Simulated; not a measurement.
# Ba: a trial structure relaxed, part 2 of 3

Where does this trial cell of Ba go when cell and atoms are let free?

DFT PBE, scalar-relativistic, plane waves, PAW. Earlier steps stand in the parts before.

## 3. Rough relaxation on the coarse mesh

Input file input.yaml:

```yaml
crystal:
  lattice:
    - [5.981576, 0.0, 0.0]
    - [-2.990788, 5.180197, 0.0]
    - [0.0, 0.0, 14.0]
  atoms:
    - { symbol: Ba, position: [0.33333333, 0.66666667, 0.5] }
    - { symbol: Ba, position: [0.66666667, 0.33333333, 0.5] }
  periodic: [true, true, false]
basis:
  ecutwfc: 420
kpoints:
  mp_grid: { grid: [3, 3, 1] }
hamiltonian:
  xc: pbe
scf:
  occupations: { method: gaussian, width: 0.1 }
  lower_state_search: "off"
output:
  forces: true
  stress: true
  eigenvalues: true
relax:
  adjacent_minimum: "off"
  f_tol: 0.04
  max_steps: 70
  cell: { stress_2d_tol: 0.16 }
```

The run is started by

```console
dft run input.yaml --threads 1 --pin off --max-ram 2048MiB --backend cpu --events-out ev --progress --plain --runs-dir out
```

What it wrote:

```text
Warning: crystal.periodic: the lattice vector that does not repeat stood 0.000° off the slab's normal, 14.000 Å along it as the deck builds it. The run solves the slab on a vector along the normal, 23.800 Å long, with every atom where it was (on the deck's vector they left 14.00 Å outside them, and the widest stretch free of ions among them is 0.00 Å). A fractional position that the run reports is one of the run's cell, which starts as this one, and not of the deck's: it goes into a deck with that cell's vectors. The slab on that cell runs as it stands in a deck that lists each atom with its symbol and moment, types crystal.periodic and leaves out crystal.checkpoint, crystal.saddle_side, crystal.structure_sha256, crystal.space_group, crystal.setting, crystal.reduce_to_primitive, crystal.supercell, crystal.defects and each atom's wyckoff. Where those keys changed the vectors of the plane, lay the indices of each lattice_plane and lattice_line anew on these rows. Along the normal they count this vector already. An outside_sphere can name other atoms there (type this run's as sites). In the order of the run's atom list the slab is: crystal.lattice: [[5.981576, 0.0, 0.0], [-2.990788, 5.180197, 0.0], [0.0, -0.0, 23.8]]; position: [0.33333333, 0.66666667, 0.2941176470588235]; position: [0.6666666699999999, 0.33333333, 0.2941176470588235];
Warning: RAYON_NUM_THREADS=1 ignored (pool sized by the plan → 1); use --threads N
crystal.periodic: the lattice vector that does not repeat stood 0.000° off the slab's normal, 14.000 Å along it as the deck builds it. The run solves the slab on a vector along the normal, 23.800 Å long, with every atom where it was (on the deck's vector they left 14.00 Å outside them, and the widest stretch free of ions among them is 0.00 Å). A fractional position that the run reports is one of the run's cell, which starts as this one, and not of the deck's: it goes into a deck with that cell's vectors. The slab on that cell runs as it stands in a deck that lists each atom with its symbol and moment, types crystal.periodic and leaves out crystal.checkpoint, crystal.saddle_side, crystal.structure_sha256, crystal.space_group, crystal.setting, crystal.reduce_to_primitive, crystal.supercell, crystal.defects and each atom's wyckoff. Where those keys changed the vectors of the plane, lay the indices of each lattice_plane and lattice_line anew on these rows. Along the normal they count this vector already. An outside_sphere can name other atoms there (type this run's as sites). In the order of the run's atom list the slab is: crystal.lattice: [[5.981576, 0.0, 0.0], [-2.990788, 5.180197, 0.0], [0.0, -0.0, 23.8]]; position: [0.33333333, 0.66666667, 0.2941176470588235]; position: [0.6666666699999999, 0.33333333, 0.2941176470588235];
Engine: dft, aarch64-unknown-linux-gnu
Pseudopotentials: kind: paw
Pseudopotential: Ba, paw, valence charge 10, recommended cutoff 420 eV (normal), Ba.paw
Functional definition: PBE
  parameter kappa = 0.804
  parameter beta = 0.06672455060314922
  exchange = pbe_x(kappa = kappa, mu = beta*pi^2/3)
  correlation = pbe_c(beta = beta)
Crystal: 2 atoms, lattice volume = 737.461 Å³
Basis set: ecut = 420 eV, 14323 PW (Γ), exchange–correlation on 80×80×320 points (8 copies of the dense FFT grid, shifted against one another)
Bands: 14, of which v1, the nominal top of the filled ones, is band 10 counted from 1 (9 counted from 0)
Symmetry: 24 space group operations
Space group: P6/mmm (ITA 191), of the structure as read, at distance tolerance 9.0e-5 Å
k-points: 3 of 9
Non-local potential: Ba, projectors of the file, l = 0: 3, l = 1: 2, l = 2: 2, l = 3: 2
PAW form: soft (Blöchl's): semilocal exchange-correlation on the pseudo side does not see the compensation charge
PAW one-centre angular grid: Ba, 194 points (default); XC on 64 Gauss nodes
Initial density: superposition of atomic densities (neutral atoms: chi_scale 0, normalization atom), corrected by the library's trained network
Initial wavefunctions: pseudopotential atomic-orbital guess
Functional: x = pbe(κ = 0.804, μ = 0.2195149727645171), c = pbe(β = 0.06672455060314922)
SCF iter   1: F=—  HF=-11896.087399 eV  |F-HF|=—  |Δ(HF+E_count)|=         —  Δρ=2.30e-3  dr2=1.24e-1  ethr=1.77e-3  ⟨swp⟩=15.3  Hψ=486  notcnv=0
preconditioner: auto → LDOS  [insulator: Δε(μ)=0.381 eV  Ē_g=1.113 eV  σ=0.100 eV  W_gap=0.86  n_scr=52 (ndim 8)  ℏωp=2.7 eV  f_vac=0.725  D(μ)=5.45/eV (n_scr^D=8)  ε∞_Penn≈7.0  β→1.0]
SCF iter   2: F=—  HF=-11896.065020 eV  |F-HF|=—  |Δ(HF+E_count)|=   2.24e-2  Δρ=8.87e-4  dr2=1.88e-2  ethr=6.20e-4  ⟨swp⟩=3.3  Hψ=99  notcnv=0
SCF iter   3: F=—  HF=-11896.076322 eV  |F-HF|=—  |Δ(HF+E_count)|=   1.13e-2  Δρ=3.04e-4  dr2=3.09e-3  ethr=9.38e-5  ⟨swp⟩=3.3  Hψ=75  notcnv=0
SCF iter   4: F=—  HF=-11896.078198 eV  |F-HF|=—  |Δ(HF+E_count)|=   1.88e-3  Δρ=8.09e-5  dr2=2.22e-4  ethr=1.54e-5  ⟨swp⟩=3.0  Hψ=81  notcnv=0
SCF iter   5: F=—  HF=-11896.078433 eV  |F-HF|=—  |Δ(HF+E_count)|=   2.35e-4  Δρ=2.85e-5  dr2=2.15e-5  ethr=1.11e-6  ⟨swp⟩=2.7  Hψ=66  notcnv=0
SCF iter   6: F=—  HF=-11896.078453 eV  |F-HF|=—  |Δ(HF+E_count)|=   2.01e-5  Δρ=1.18e-5  dr2=1.13e-6  ethr=1.07e-7  ⟨swp⟩=3.3  Hψ=81  notcnv=0
SCF iter   7: F=—  HF=-11896.078457 eV  |F-HF|=—  |Δ(HF+E_count)|=   3.91e-6  Δρ=3.10e-6  dr2=1.29e-7  ethr=5.66e-9  ⟨swp⟩=3.0  Hψ=79  notcnv=0
SCF iter   8: F=-11896.078457 eV  HF=-11896.078457 eV  |F-HF|=4.95e-8  |Δ(HF+E_count)|=   4.10e-7  Δρ=1.23e-6  dr2=1.54e-8  ethr=5.00e-10  ⟨swp⟩=13.7  Hψ=294  notcnv=0
SCF 1 converged in 8 iterations: F = -11896.078457 eV  dr2 = 1.54e-8
relax step   1: F+E_penalty+E_count = -11896.07845699 eV  Δ(F+E_penalty+E_count) = +0.000e0 eV  max|allowed force component| = 1.475e-17 eV/Å  Δτ_max = 0.0000 Å  P = +0.798 N/m  Ω = 737.461 Å³  fix = [c, alpha, beta]  reactions: c +0.000 N/m  (8 SCF iters, dr2 threshold 1.00e-7 eV, accepted)
Crystal: 2 atoms, lattice volume = 755.803 Å³
Basis set: ecut = 420 eV, 14737 PW (Γ), exchange–correlation on 80×80×320 points (8 copies of the dense FFT grid, shifted against one another)
Initial density: handed on by an earlier stage of this run
Initial wavefunctions: those handed on with the density
iter 1 solved again at ethr=8.72e-6 eV; its pass at ethr=3.10e-3 eV (dr2=1.74e-3 eV) is discarded
SCF iter   1: F=—  HF=-11896.111934 eV  |F-HF|=—  |Δ(HF+E_count)|=         —  Δρ=2.93e-4  dr2=1.39e-3  ethr=8.72e-6  ⟨swp⟩=3.3  Hψ=514  notcnv=0
preconditioner: auto → LDOS  [insulator: Δε(μ)=0.322 eV  Ē_g=1.045 eV  σ=0.100 eV  W_gap=0.87  n_scr=52 (ndim 8)  ℏωp=2.7 eV  f_vac=0.717  D(μ)=5.63/eV (n_scr^D=8)  ε∞_Penn≈7.7  β→1.0]
SCF iter   2: F=—  HF=-11896.111521 eV  |F-HF|=—  |Δ(HF+E_count)|=   4.13e-4  Δρ=1.01e-4  dr2=1.39e-4  ethr=6.96e-6  ⟨swp⟩=2.3  Hψ=75  notcnv=0
SCF iter   3: F=—  HF=-11896.111624 eV  |F-HF|=—  |Δ(HF+E_count)|=   1.02e-4  Δρ=3.62e-5  dr2=2.84e-5  ethr=6.96e-7  ⟨swp⟩=3.0  Hψ=83  notcnv=0
SCF iter   4: F=—  HF=-11896.111636 eV  |F-HF|=—  |Δ(HF+E_count)|=   1.24e-5  Δρ=1.21e-5  dr2=5.81e-6  ethr=1.42e-7  ⟨swp⟩=2.3  Hψ=68  notcnv=0
SCF iter   5: F=—  HF=-11896.111638 eV  |F-HF|=—  |Δ(HF+E_count)|=   1.90e-6  Δρ=6.55e-6  dr2=5.41e-7  ethr=2.91e-8  ⟨swp⟩=2.3  Hψ=78  notcnv=0
SCF iter   6: F=-11896.111638 eV  HF=-11896.111638 eV  |F-HF|=1.72e-7  |Δ(HF+E_count)|=   4.88e-7  Δρ=1.87e-6  dr2=4.79e-8  ethr=1.00e-9  ⟨swp⟩=10.0  Hψ=270  notcnv=0
SCF 2 converged in 6 iterations: F = -11896.111638 eV  dr2 = 4.79e-8
relax step   2: F+E_penalty+E_count = -11896.11163847 eV  Δ(F+E_penalty+E_count) = -3.318e-2 eV  max|allowed force component| = 8.095e-18 eV/Å  Δτ_max = 0.0000 Å  P = +0.587 N/m  Ω = 755.803 Å³  energy of the carried Pulay correction = -2.012e-5 eV  fix = [c, alpha, beta]  reactions: c +0.000 N/m  (6 SCF iters, dr2 threshold 2.00e-7 eV, accepted)
Crystal: 2 atoms, lattice volume = 810.441 Å³
Basis set: ecut = 420 eV, 15955 PW (Γ), exchange–correlation on 80×80×320 points (8 copies of the dense FFT grid, shifted against one another)
iter 1 solved again at ethr=4.21e-5 eV; its pass at ethr=3.10e-3 eV (dr2=8.43e-3 eV) is discarded
SCF iter   1: F=—  HF=-11896.174464 eV  |F-HF|=—  |Δ(HF+E_count)|=         —  Δρ=7.56e-4  dr2=8.80e-3  ethr=4.21e-5  ⟨swp⟩=2.7  Hψ=463  notcnv=0
preconditioner: auto → LDOS  [insulator: Δε(μ)=0.196 eV  Ē_g=1.008 eV  σ=0.100 eV  W_gap=0.75  n_scr=52 (ndim 8)  ℏωp=2.6 eV  f_vac=0.719  D(μ)=6.37/eV (n_scr^D=26)  ε∞_Penn≈7.7  β→1.0]
SCF iter   2: F=—  HF=-11896.172279 eV  |F-HF|=—  |Δ(HF+E_count)|=   2.19e-3  Δρ=2.66e-4  dr2=1.74e-3  ethr=4.21e-5  ⟨swp⟩=3.0  Hψ=72  notcnv=0
SCF iter   3: F=—  HF=-11896.173022 eV  |F-HF|=—  |Δ(HF+E_count)|=   7.43e-4  Δρ=1.19e-4  dr2=3.43e-4  ethr=8.69e-6  ⟨swp⟩=2.7  Hψ=77  notcnv=0
SCF iter   4: F=—  HF=-11896.173317 eV  |F-HF|=—  |Δ(HF+E_count)|=   2.95e-4  Δρ=3.25e-5  dr2=2.57e-5  ethr=1.71e-6  ⟨swp⟩=2.3  Hψ=68  notcnv=0
SCF iter   5: F=—  HF=-11896.173348 eV  |F-HF|=—  |Δ(HF+E_count)|=   3.05e-5  Δρ=8.56e-6  dr2=1.57e-6  ethr=1.28e-7  ⟨swp⟩=3.0  Hψ=93  notcnv=0
SCF iter   6: F=-11896.173351 eV  HF=-11896.173350 eV  |F-HF|=4.38e-7  |Δ(HF+E_count)|=   2.56e-6  Δρ=2.70e-6  dr2=6.51e-8  ethr=1.00e-9  ⟨swp⟩=12.0  Hψ=287  notcnv=0
SCF 3 converged in 6 iterations: F = -11896.173351 eV  dr2 = 6.51e-8
relax step   3: F+E_penalty+E_count = -11896.17335061 eV  Δ(F+E_penalty+E_count) = -6.171e-2 eV  max|allowed force component| = 2.891e-18 eV/Å  Δτ_max = 0.0000 Å  P = +0.406 N/m  Ω = 810.441 Å³  energy of the carried Pulay correction = -7.723e-5 eV  fix = [c, alpha, beta]  reactions: c +0.000 N/m  (6 SCF iters, dr2 threshold 2.00e-7 eV, accepted)
Crystal: 2 atoms, lattice volume = 887.570 Å³
Basis set: ecut = 420 eV, 17215 PW (Γ), exchange–correlation on 80×80×320 points (8 copies of the dense FFT grid, shifted against one another)
iter 1 solved again at ethr=5.87e-4 eV; its pass at ethr=3.10e-3 eV (dr2=1.17e-1 eV) is discarded
SCF iter   1: F=—  HF=-11896.307162 eV  |F-HF|=—  |Δ(HF+E_count)|=         —  Δρ=1.82e-3  dr2=1.18e-1  ethr=5.87e-4  ⟨swp⟩=2.0  Hψ=480  notcnv=0
preconditioner: auto → LDOS  [insulator: Δε(μ)=0.220 eV  Ē_g=0.951 eV  σ=0.100 eV  W_gap=0.55  n_scr=52 (ndim 8)  ℏωp=2.5 eV  f_vac=0.720  D(μ)=9.44/eV (n_scr^D=52)  ε∞_Penn≈7.9  β→1.0]
SCF iter   2: F=—  HF=-11896.283908 eV  |F-HF|=—  |Δ(HF+E_count)|=   2.33e-2  Δρ=6.47e-4  dr2=1.53e-2  ethr=5.87e-4  ⟨swp⟩=2.3  Hψ=57  notcnv=0
SCF iter   3: F=—  HF=-11896.288914 eV  |F-HF|=—  |Δ(HF+E_count)|=   5.01e-3  Δρ=2.49e-4  dr2=1.66e-3  ethr=7.65e-5  ⟨swp⟩=2.0  Hψ=55  notcnv=0
SCF iter   4: F=—  HF=-11896.290747 eV  |F-HF|=—  |Δ(HF+E_count)|=   1.83e-3  Δρ=1.22e-4  dr2=2.46e-4  ethr=8.32e-6  ⟨swp⟩=2.0  Hψ=70  notcnv=0
SCF iter   5: F=—  HF=-11896.291009 eV  |F-HF|=—  |Δ(HF+E_count)|=   2.62e-4  Δρ=1.06e-4  dr2=1.41e-4  ethr=1.23e-6  ⟨swp⟩=2.3  Hψ=75  notcnv=0
SCF iter   6: F=—  HF=-11896.290987 eV  |F-HF|=—  |Δ(HF+E_count)|=   2.26e-5  Δρ=3.55e-5  dr2=1.30e-5  ethr=7.06e-7  ⟨swp⟩=3.0  Hψ=76  notcnv=0
SCF iter   7: F=—  HF=-11896.291014 eV  |F-HF|=—  |Δ(HF+E_count)|=   2.68e-5  Δρ=1.86e-5  dr2=4.73e-6  ethr=6.48e-8  ⟨swp⟩=2.3  Hψ=71  notcnv=0
SCF iter   8: F=—  HF=-11896.291014 eV  |F-HF|=—  |Δ(HF+E_count)|=   1.90e-7  Δρ=4.83e-6  dr2=3.39e-7  ethr=2.37e-8  ⟨swp⟩=2.0  Hψ=71  notcnv=0
SCF iter   9: F=-11896.291014 eV  HF=-11896.291014 eV  |F-HF|=2.97e-8  |Δ(HF+E_count)|=   2.01e-7  Δρ=8.04e-7  dr2=1.02e-8  ethr=1.00e-9  ⟨swp⟩=13.7  Hψ=304  notcnv=0
SCF 4 converged in 9 iterations: F = -11896.291014 eV  dr2 = 1.02e-8
relax step   4: F+E_penalty+E_count = -11896.29101409 eV  Δ(F+E_penalty+E_count) = -1.177e-1 eV  max|allowed force component| = 1.041e-17 eV/Å  Δτ_max = 0.0000 Å  P = +0.775 N/m  Ω = 887.570 Å³  energy of the carried Pulay correction = -1.514e-4 eV  fix = [c, alpha, beta]  reactions: c +0.000 N/m  (9 SCF iters, dr2 threshold 2.00e-7 eV, accepted)
Crystal: 2 atoms, lattice volume = 968.204 Å³
Basis set: ecut = 420 eV, 18943 PW (Γ), exchange–correlation on 80×80×320 points (8 copies of the dense FFT grid, shifted against one another)
iter 1 solved again at ethr=6.48e-5 eV; its pass at ethr=3.10e-3 eV (dr2=1.30e-2 eV) is discarded
SCF iter   1: F=—  HF=-11896.405920 eV  |F-HF|=—  |Δ(HF+E_count)|=         —  Δρ=6.62e-4  dr2=1.33e-2  ethr=6.48e-5  ⟨swp⟩=2.7  Hψ=537  notcnv=0
preconditioner: auto → LDOS  [insulator: Δε(μ)=0.241 eV  Ē_g=0.970 eV  σ=0.100 eV  W_gap=0.60  n_scr=52 (ndim 8)  ℏωp=2.4 eV  f_vac=0.716  D(μ)=9.55/eV (n_scr^D=52)  ε∞_Penn≈7.1  β→1.0]
SCF iter   2: F=—  HF=-11896.403045 eV  |F-HF|=—  |Δ(HF+E_count)|=   2.88e-3  Δρ=2.82e-4  dr2=2.06e-3  ethr=6.48e-5  ⟨swp⟩=2.3  Hψ=63  notcnv=0
SCF iter   3: F=—  HF=-11896.403958 eV  |F-HF|=—  |Δ(HF+E_count)|=   9.13e-4  Δρ=1.12e-4  dr2=3.18e-4  ethr=1.03e-5  ⟨swp⟩=2.3  Hψ=55  notcnv=0
SCF iter   4: F=—  HF=-11896.404286 eV  |F-HF|=—  |Δ(HF+E_count)|=   3.28e-4  Δρ=2.80e-5  dr2=1.74e-5  ethr=1.59e-6  ⟨swp⟩=2.3  Hψ=72  notcnv=0
SCF iter   5: F=—  HF=-11896.404336 eV  |F-HF|=—  |Δ(HF+E_count)|=   5.04e-5  Δρ=1.16e-5  dr2=2.52e-6  ethr=8.69e-8  ⟨swp⟩=2.3  Hψ=74  notcnv=0
SCF iter   6: F=—  HF=-11896.404339 eV  |F-HF|=—  |Δ(HF+E_count)|=   2.99e-6  Δρ=4.86e-6  dr2=3.92e-7  ethr=1.26e-8  ⟨swp⟩=2.7  Hψ=76  notcnv=0
SCF iter   7: F=-11896.404340 eV  HF=-11896.404340 eV  |F-HF|=7.72e-8  |Δ(HF+E_count)|=   7.41e-7  Δρ=1.54e-6  dr2=2.89e-8  ethr=1.00e-9  ⟨swp⟩=11.3  Hψ=277  notcnv=0
SCF 5 converged in 7 iterations: F = -11896.404340 eV  dr2 = 2.89e-8
relax step   5: F+E_penalty+E_count = -11896.40433983 eV  Δ(F+E_penalty+E_count) = -1.133e-1 eV  max|allowed force component| = 4.973e-17 eV/Å  Δτ_max = 0.0000 Å  P = +0.287 N/m  Ω = 968.204 Å³  energy of the carried Pulay correction = -2.218e-4 eV  fix = [c, alpha, beta]  reactions: c +0.000 N/m  (7 SCF iters, dr2 threshold 2.00e-7 eV, accepted)
Crystal: 2 atoms, lattice volume = 1020.783 Å³
Basis set: ecut = 420 eV, 19933 PW (Γ), exchange–correlation on 80×80×320 points (8 copies of the dense FFT grid, shifted against one another)
iter 1 solved again at ethr=2.08e-5 eV; its pass at ethr=3.10e-3 eV (dr2=4.16e-3 eV) is discarded
SCF iter   1: F=—  HF=-11896.426338 eV  |F-HF|=—  |Δ(HF+E_count)|=         —  Δρ=3.68e-4  dr2=4.33e-3  ethr=2.08e-5  ⟨swp⟩=3.7  Hψ=504  notcnv=0
preconditioner: auto → LDOS  [insulator: Δε(μ)=0.229 eV  Ē_g=0.960 eV  σ=0.100 eV  W_gap=0.61  n_scr=52 (ndim 8)  ℏωp=2.3 eV  f_vac=0.715  D(μ)=9.64/eV (n_scr^D=50)  ε∞_Penn≈6.9  β→1.0]
SCF iter   2: F=—  HF=-11896.425516 eV  |F-HF|=—  |Δ(HF+E_count)|=   8.22e-4  Δρ=1.52e-4  dr2=6.56e-4  ethr=2.08e-5  ⟨swp⟩=2.3  Hψ=65  notcnv=0
SCF iter   3: F=—  HF=-11896.425804 eV  |F-HF|=—  |Δ(HF+E_count)|=   2.88e-4  Δρ=5.93e-5  dr2=1.03e-4  ethr=3.28e-6  ⟨swp⟩=2.0  Hψ=56  notcnv=0
SCF iter   4: F=—  HF=-11896.425905 eV  |F-HF|=—  |Δ(HF+E_count)|=   1.01e-4  Δρ=1.48e-5  dr2=4.60e-6  ethr=5.15e-7  ⟨swp⟩=2.7  Hψ=75  notcnv=0
SCF iter   5: F=—  HF=-11896.425915 eV  |F-HF|=—  |Δ(HF+E_count)|=   9.30e-6  Δρ=5.65e-6  dr2=6.21e-7  ethr=2.30e-8  ⟨swp⟩=3.0  Hψ=80  notcnv=0
SCF iter   6: F=-11896.425916 eV  HF=-11896.425916 eV  |F-HF|=1.97e-7  |Δ(HF+E_count)|=   9.93e-7  Δρ=2.11e-6  dr2=8.23e-8  ethr=1.00e-9  ⟨swp⟩=11.7  Hψ=285  notcnv=0
SCF 6 converged in 6 iterations: F = -11896.425916 eV  dr2 = 8.23e-8
relax step   6: F+E_penalty+E_count = -11896.42591583 eV  Δ(F+E_penalty+E_count) = -2.158e-2 eV  max|allowed force component| = 4.626e-17 eV/Å  Δτ_max = 0.0000 Å  P = +0.041 N/m  Ω = 1020.783 Å³  energy of the carried Pulay correction = -2.643e-4 eV  fix = [c, alpha, beta]  reactions: c +0.000 N/m  (6 SCF iters, dr2 threshold 2.00e-7 eV, accepted)
Basis set: ecut = 420 eV, 19933 PW (Γ), exchange–correlation on 96×96×320 points (8 copies of the dense FFT grid, shifted against one another)
Initial wavefunctions: pseudopotential atomic-orbital guess (no wavefunctions were taken with the density)
iter 1 solved again at ethr=2.40e-5 eV; its pass at ethr=3.10e-3 eV (dr2=4.81e-3 eV) is discarded
SCF iter   1: F=—  HF=-11896.434592 eV  |F-HF|=—  |Δ(HF+E_count)|=         —  Δρ=1.27e-4  dr2=2.65e-5  ethr=2.40e-5  ⟨swp⟩=4.3  Hψ=594  notcnv=0
eigensolver tolerance schedule: the retry pair's looser diagonalisation over-reported the residual by 180.49 of it (diagonalisation noise at an unbounded share of the residual, at the tolerance the schedule requests for it); recorded, not acted on — ethr = c·dr2/N_el stays at c = 1.0e-1
preconditioner: auto → LDOS  [insulator: Δε(μ)=0.232 eV  Ē_g=0.966 eV  σ=0.100 eV  W_gap=0.56  n_scr=52 (ndim 8)  ℏωp=2.3 eV  f_vac=0.714  D(μ)=9.56/eV (n_scr^D=50)  ε∞_Penn≈6.8  β→1.0]
SCF iter   2: F=—  HF=-11896.434682 eV  |F-HF|=—  |Δ(HF+E_count)|=   8.99e-5  Δρ=7.70e-6  dr2=3.48e-7  ethr=1.32e-7  ⟨swp⟩=4.0  Hψ=107  notcnv=0
SCF iter   3: F=—  HF=-11896.434721 eV  |F-HF|=—  |Δ(HF+E_count)|=   3.84e-5  Δρ=1.85e-6  dr2=4.41e-8  ethr=1.74e-9  ⟨swp⟩=4.3  Hψ=102  notcnv=0
SCF iter   4: F=—  HF=-11896.434721 eV  |F-HF|=—  |Δ(HF+E_count)|=   2.17e-7  Δρ=6.87e-7  dr2=7.21e-9  ethr=2.20e-10  ⟨swp⟩=2.3  Hψ=77  notcnv=0
SCF iter   5: F=—  HF=-11896.434721 eV  |F-HF|=—  |Δ(HF+E_count)|=   6.76e-8  Δρ=2.05e-7  dr2=8.24e-10  ethr=3.60e-11  ⟨swp⟩=2.7  Hψ=69  notcnv=0
SCF iter   6: F=-11896.434721 eV  HF=-11896.434721 eV  |F-HF|=7.44e-10  |Δ(HF+E_count)|=   9.49e-9  Δρ=4.64e-8  dr2=6.54e-11  ethr=1.02e-12  ⟨swp⟩=12.7  Hψ=258  notcnv=0
SCF 7 converged in 6 iterations: F = -11896.434721 eV  dr2 = 6.54e-11
relax step   7: F+E_penalty+E_count = -11896.43472090 eV  Δ(F+E_penalty+E_count) = -8.805e-3 eV  max|allowed force component| = 4.395e-17 eV/Å  Δτ_max = 0.0000 Å  P = +0.088 N/m  Ω = 1020.783 Å³  fix = [c, alpha, beta]  reactions: c +0.000 N/m  stress off target by 8.79e-2 N/m on what of the cell is left free  SCF on the basis re-selected at this cell (its energy is not comparable with the rows above)  (6 SCF iters)
basis re-selected at this cell: Δ(F+E_penalty+E_count) = -8.805e-3 eV, ΔP = +0.047 N/m vs the last step (what re-selecting the basis moved, of the pressure what is left beyond the Pulay correction that the steps carried, after the strain that the cell walked since its last selection, with what the two solves' SCF thresholds leave and, on support functions, any second-order correction that the steps lacked; it is no measure of the basis error at this ecutwfc). The dense FFT grid was sized anew with the basis: this SCF ran on 48×48×160 points, the steps before it on 40×40×160, so part of this shift can come from that change (see relax.cell in the input reference). This SCF's stress stands 8.79e-2 N/m from its target on what of the cell is left free (relax.cell.stress_2d_tol is 1.60e-1 N/m) and its largest allowed force component is 4.39e-17 eV/Å (relax.f_tol is 4.00e-2 eV/Å): within both
SCF converged after 6 iterations
Free energy (F): -11896.434721 eV
Harris-Foulkes:  -11896.434721 eV  (|F-HF|=7.44e-10)
Internal energy: -11896.386938 eV  (E = F + TS)
E sigma→0 (E₀):  -11896.410830 eV
Entropy (-TS):   -0.047783 eV (-23.891 meV/atom)
Fermi energy:    -2.237846 eV
--- Per-component energies (eV) ---
  E_band       = -347.199527
  E_kinetic    = 331.410509
  E_local      = -5327.658193  (includes V_loc(G=0)·N_el)
  E_nonlocal   = 114.625793
  E_hartree    = 2434.939757
  E_xc         = -330.513768
  E_vxc        = -263.838357  (∫ρ·V_xc dr)
  E_paw        = -10451.775795  (= ΣΔE_a)
  E_vpaw       = -71.618663  (= ΣTr[D̂ρ^β])
  E_aug_tail   = -0.000004  (compensation charges beyond the density's cutoff)
  E_ewald      = 1332.584762
  E_smearing   = -0.047783  (= −TS)
  E_closure    = -0.000000  (closes the sum)
  Σ components = -11896.434721   (vs F -11896.434721, Δ=0.00e0)
--- Forces (eV/Å), atoms counted from 1 ---
  atom   1  Ba    -0.00000000     0.00000000     0.00000000
  atom   2  Ba    -0.00000000    -0.00000000    -0.00000000
  max |Σ_I F_I| component: 9.25e-18 eV/Å
--- 2D stress c σ (N/m, compression-positive) ---
        0.087914       0.000000       0.000000
        0.000000       0.087914      -0.000000
        0.000000      -0.000000       0.000000
  P = ½ c Tr σ = 0.0879 N/m
--- Band table (eV) ---
  k-point 0: bands = ["-32.1191", "-32.0572", "-17.4501", "-17.3691", "-17.3691", "-17.3586", "-17.0088", "-17.0088", "-4.0920", "-1.9160 (-1.9161°)", "-1.8770 (-1.8771°)", "-1.7570", "-1.7570", "-1.4986"]
  k-point 1: bands = ["-32.1061", "-32.0704", "-17.4309", "-17.3910", "-17.3781", "-17.3101", "-17.0717", "-16.9844", "-3.5296", "-2.2642", "-2.0171", "-1.9486", "-1.9317", "-1.7946"]
  k-point 2: bands = ["-32.0883", "-32.0883", "-17.4126", "-17.4046", "-17.4046", "-17.1920", "-17.1920", "-16.9611", "-2.7453", "-2.7453", "-2.5808", "-2.2488", "-1.6639", "-1.6639"]
  ° read free of the cell's end (the report's vacuum.weakly_bound_levels)
--- Relaxed structure (6 steps of the walk, 6 accepted, 1 SCFs on fresh bases) ---
  F+E_penalty+E_count = -11896.43472090 eV   max|allowed force component| = 4.395e-17 eV/Å   (the final SCF, on the basis selected at the relaxed cell)
  cell:  # Å, volume = 1020.7833 Å³
    - [7.037412174940533, -8.500645564082714e-35, -5.411992921939206e-97]
    - [-3.5187060874702665, 6.0945777204004, 8.017061875560471e-97]
    - [-2.1533694245626576e-96, 2.4401264983796276e-96, 23.8]
  atoms:
    - { symbol: Ba, position: [0.3333333333333333, 0.6666666666666667, 0.2941176470588235] }
    - { symbol: Ba, position: [0.6666666666666667, 0.33333333333333337, 0.2941176470588235] }
```

Wall time 29 s (1 thread of Arm Neoverse V1, shared host); peak memory 0.73 GiB.

Step by step:

| step | energy from step 1 (eV/cell) | largest force component (eV/Å) | area (Å²) |
| --- | --- | --- | --- |
| 1 | 0.0000 | 0.0000 | 30.986 |
| 2 | -0.0332 | 0.0000 | 31.756 |
| 3 | -0.0949 | 0.0000 | 34.052 |
| 4 | -0.2126 | 0.0000 | 37.293 |
| 5 | -0.3259 | 0.0000 | 40.681 |
| 6 | -0.3475 | 0.0000 | 42.890 |
| 7 | -0.3563 | 0.0000 | 42.890 |

Step 1 is the start. The plane-wave basis is chosen anew at step 7, where the geometry repeats and the energy can jump. The program itself set the box along c to 23.8 Å, to cut off the images.

|  | before | after |
| --- | --- | --- |
| a (Å) | 5.982 | 7.037 |
| b (Å) | 5.982 | 7.037 |
| γ (°) | 120.0 | 120.0 |
| area (Å²/atom) | 15.49 | 21.45 |
| thickness between outermost nuclei (Å) | 0.00 | 0.00 |
| shortest distance (Å) | 3.453 | 4.063 |
| layer group | p6/mmm (No. 80) | p6/mmm (No. 80) |

(Part 2 of 3 ends here.)
